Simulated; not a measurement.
**Ta2CN (P4/mmm): test of the smearing width in Python**

A script is to give a test of the smearing width; the system is Ta2CN (P4/mmm).

Program: an electronic-structure code, driven from Python. Level of theory: DFT PBE, plane waves, PAW. These are calculated values, not measurements.

**1. The system**

Symmetry: P4/mmm, No. 123, tetragonal system. Conventional cell: a = 3.147 Å, b = 3.147 Å, c = 4.458 Å, α = 90.00°, β = 90.00°, γ = 90.00°. Around Ta (site symmetry 4/mmm) lie 4 N at 2.23 Å and 2 C at 2.23 Å. Ta (site symmetry 4/mmm) is surrounded by 4 C at 2.23 Å and 2 N at 2.23 Å. C (site symmetry 4/mmm) is surrounded by 6 Ta at 2.23 Å. Around N (site symmetry 4/mmm) lie 6 Ta at 2.23 Å.

No structure file is read: the coordinates are typed or built in the script.

**2. The code**

smear_ta2cn.py reads:

```python
"""How the energy of Ta2CN depends on the smearing."""

import dft as az
from pymatgen.core import Lattice, Structure
from pymatgen.io.ase import AseAtomsAdaptor


def main() -> None:
    pmg_structure = Structure(
        Lattice([(3.14677, 0.0, 0.0), (0.0, 3.14677, 0.0), (0.0, 0.0, 4.4577)]),
        ["Ta", "Ta", "C", "N"],
        [
            (0.0, 0.0, 0.0),
            (0.5, 0.5, 0.5),
            (0.0, 0.0, 0.5),
            (0.5, 0.5, 0.0),
        ],
    )
    crystal = az.Crystal.from_ase(AseAtomsAdaptor.get_atoms(pmg_structure))

    base = crystal.calculation().functional("pbe").kpoints(spacing=0.29).basis(41 * az.Ry).stress()

    rows = []
    for value in [0.5, 0.3, 0.2, 0.1]:
        r = base.occupations("fermi_dirac", width=value).run(threads=1, backend="cpu").report
        rows.append((value, r["free_energy_ev"] / len(r["lattice"]["sites"]), r["n_iterations"], sum(r["stress_gpa"][i][i] for i in range(3)) / 3, r["n_kpoints"]))

    print("  width (eV)   F/atom (eV)    iterations       P (GPa)      k-points")
    for row in rows:
        print(f"{str(row[0]):>12s}  {row[1]:12.5f}  {row[2]:12d}  {row[3]:12.3f}  {row[4]:12d}")

    # differences from the last row
    for row in rows[:-1]:
        shift = 1000 * (row[1] - rows[-1][1])
        print(f"{row[0]}: {shift:+.2f} meV/atom" + ("  (within 1 meV)" if abs(shift) < 1 else ""))


if __name__ == "__main__":
    main()
```

**3. What the engine is handed**

The package turns the script's settings into the engine's input (first run):

```yaml
crystal:
  lattice:
    - [3.14677, 0.0, 0.0]
    - [0.0, 3.14677, 0.0]
    - [0.0, 0.0, 4.4577]
  atoms:
    - { symbol: Ta, position: [0.0, 0.0, 0.0] }
    - { symbol: Ta, position: [0.5, 0.5, 0.5] }
    - { symbol: C, position: [0.0, 0.0, 0.5] }
    - { symbol: "N", position: [0.5, 0.5, 0.0] }
basis:
  ecutwfc: 557.833418042754
kpoints:
  mp_grid:
    kspacing: 0.29
hamiltonian:
  xc: pbe
scf:
  occupations:
    method: fermi_dirac
    width: 0.5
output:
  stress: true
```

**4. Launch**

On the command line:

```console
$ python smear_ta2cn.py
```

Output:

```text
  width (eV)   F/atom (eV)    iterations       P (GPa)      k-points
         0.5   -5125.75405             6         1.626            30
         0.3   -5125.65040             6        -0.294            30
         0.2   -5125.61651             6        -0.822            30
         0.1   -5125.59404             6        -1.143            30
0.5: -160.01 meV/atom
0.3: -56.36 meV/atom
0.2: -22.47 meV/atom
```

It took 8.4 s on 1 thread of Arm Neoverse V2, shared host; peak memory 0.46 GiB.

**5. What changed from run to run**

The engine's inputs for the other runs:

Run 2, against run 1:

```diff
@@ -21 +21 @@
-    width: 0.5
+    width: 0.3
```

Run 3, against run 1:

```diff
@@ -21 +21 @@
-    width: 0.5
+    width: 0.2
```

Run 4, against run 1:

```diff
@@ -21 +21 @@
-    width: 0.5
+    width: 0.1
```

Lines on the test bed's own set-up are left out of the output.

**6. What each run gave**

The 4 runs, in the order started:

```csv
run,width (eV),energy from run 4 (meV/atom),the same at zero width (meV/atom),pressure (GPa),SCF cycles,CPU time (s)
1,0.5,-160.01,-6.89,1.63,6,2
2,0.3,-56.36,-5.03,-0.29,6,1.7
3,0.2,-22.47,-2.25,-0.82,6,1.7
4,0.1,0.00,0.00,-1.14,6,2.1
```

Energies are free energies F = E - TS of the smeared occupations. 

**7. Summary of results**

| quantity | value |
| --- | --- |
| runs compared | 4 |
| last run but one, from the last | -22.47 meV/atom |
| within 5 meV/atom of the last run from | no earlier run |

**Reading.** Going from 0.1 to 0.5 eV changes F by -160.0 meV an atom. With this scheme F falls roughly as the square of the width; the report's estimate for zero width (energy_sigma0_ev) moves by only -6.9 meV. The pressure moves from -1.14 to 1.63 GPa. What to keep in mind:
- Spin is left out of this run.
- The mesh is modest for a metal, so energies can be off by several to tens of meV an atom and pressures by half a GPa or more; differences at equal mesh fare better.
- The smearing is wide enough that free energy and stress hold a thermal part of the electrons.
- The narrowest width needs the finest mesh, so the last row is no converged reference.
- Pressure is positive in compression.
- Spin-orbit coupling, which matters for elements this heavy, is left out.
- The structure comes from a database of computed cells and needn't be a stable or known phase.
